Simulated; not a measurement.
# Co2CuS4 (Carrollite): the cost of one run

Computed with an electronic-structure code (DFT PBE+U (U_eff = 3.3 eV on Co 3d), scalar-relativistic, plane waves, PAW, unless a step's input says otherwise).

## 1. The system as given

The structure is cubic, space group Fd-3m (No. 227). Conventional cell: a = 9.506 Å, b = 9.506 Å, c = 9.506 Å, α = 90.00°, β = 90.00°, γ = 90.00°. Around Co (site symmetry -3m) lie 6 S at 2.26 Å. Cu (site symmetry -43m) is surrounded by 4 S at 2.26 Å. S (site symmetry 3m) has 1 Cu at 2.26 Å and 3 Co at 2.26 Å as nearest neighbours.

As a file:

```cif
data_structure
_symmetry_space_group_name_H-M 'Fd-3m:1'
_symmetry_Int_Tables_number 227
_cell_length_a 9.5061
_cell_length_b 9.5061
_cell_length_c 9.5061
_cell_angle_alpha 90.000
_cell_angle_beta 90.000
_cell_angle_gamma 90.000
_cell_volume 859.02
loop_
_atom_site_label
_atom_site_type_symbol
_atom_site_symmetry_multiplicity
_atom_site_Wyckoff_symbol
_atom_site_fract_x
_atom_site_fract_y
_atom_site_fract_z
_atom_site_occupancy
Co1 Co 16 d 0.12500 0.62500 0.12500 1
Cu1 Cu 8 a 0.25000 0.25000 0.25000 1
S1 S 32 e 0.38742 0.38742 0.38742 1
```

This cell comes from an earlier session at PBE+U (U_eff = 3.3 eV on Co 3d): 15.340 Å³/atom at -0.07 GPa, on a 4×4×4 mesh.

## 2. Coarse mesh, to find the state of the open shells

input.yaml

```yaml
crystal:
  lattice:
    - [0.0, 4.7530345959, 4.7530345959]
    - [4.7530345959, 0.0, 4.7530345959]
    - [4.7530345959, 4.7530345959, 0.0]
  atoms:
    - { symbol: Co, position: [0.125, 0.125, 0.125], spin: 4.0 }
    - { symbol: Co, position: [0.625, 0.125, 0.125], spin: 4.0 }
    - { symbol: Co, position: [0.125, 0.125, 0.625], spin: 4.0 }
    - { symbol: Co, position: [0.125, 0.625, 0.125], spin: 4.0 }
    - { symbol: Cu, position: [0.75, 0.75, 0.75], spin: -1.0 }
    - { symbol: Cu, position: [0.5, 0.5, 0.5], spin: -1.0 }
    - { symbol: S, position: [0.8874165152, 0.8874165152, 0.8874165152] }
    - { symbol: S, position: [0.9122495455, 0.3625834848, 0.3625834848] }
    - { symbol: S, position: [0.8874165152, 0.8874165152, 0.3377504545] }
    - { symbol: S, position: [0.3625834848, 0.9122495455, 0.3625834848] }
    - { symbol: S, position: [0.3377504545, 0.8874165152, 0.8874165152] }
    - { symbol: S, position: [0.3625834848, 0.3625834848, 0.3625834848] }
    - { symbol: S, position: [0.8874165152, 0.3377504545, 0.8874165152] }
    - { symbol: S, position: [0.3625834848, 0.3625834848, 0.9122495455] }
basis:
  ecutwfc: 420
  ecutrho_ratio: 4
kpoints:
  mp_grid: { grid: [3, 3, 3] }
hamiltonian:
  xc: pbe
  hubbard: { sites: [{ species: Co, l: d, u_eff: 3.3 }] }
scf:
  occupations: { method: gaussian, width: 0.05 }
output:
  forces: true
  stress: true
  eigenvalues: true
  populations: true
  hubbard: { sites: [{ species: Co, l: d }] }
magnetization:
  spin_polarized: true
```

Command:

```sh
> dft run input.yaml --threads 8 --pin off --max-ram 22528MiB --backend cpu --events-out ev --progress --plain --runs-dir out
```

Q: Estimate wall time and peak memory on 8 threads of Intel Xeon 6975P-C (Granite Rapids), shared host.

About 16 s, with a peak of 1.6 GiB.
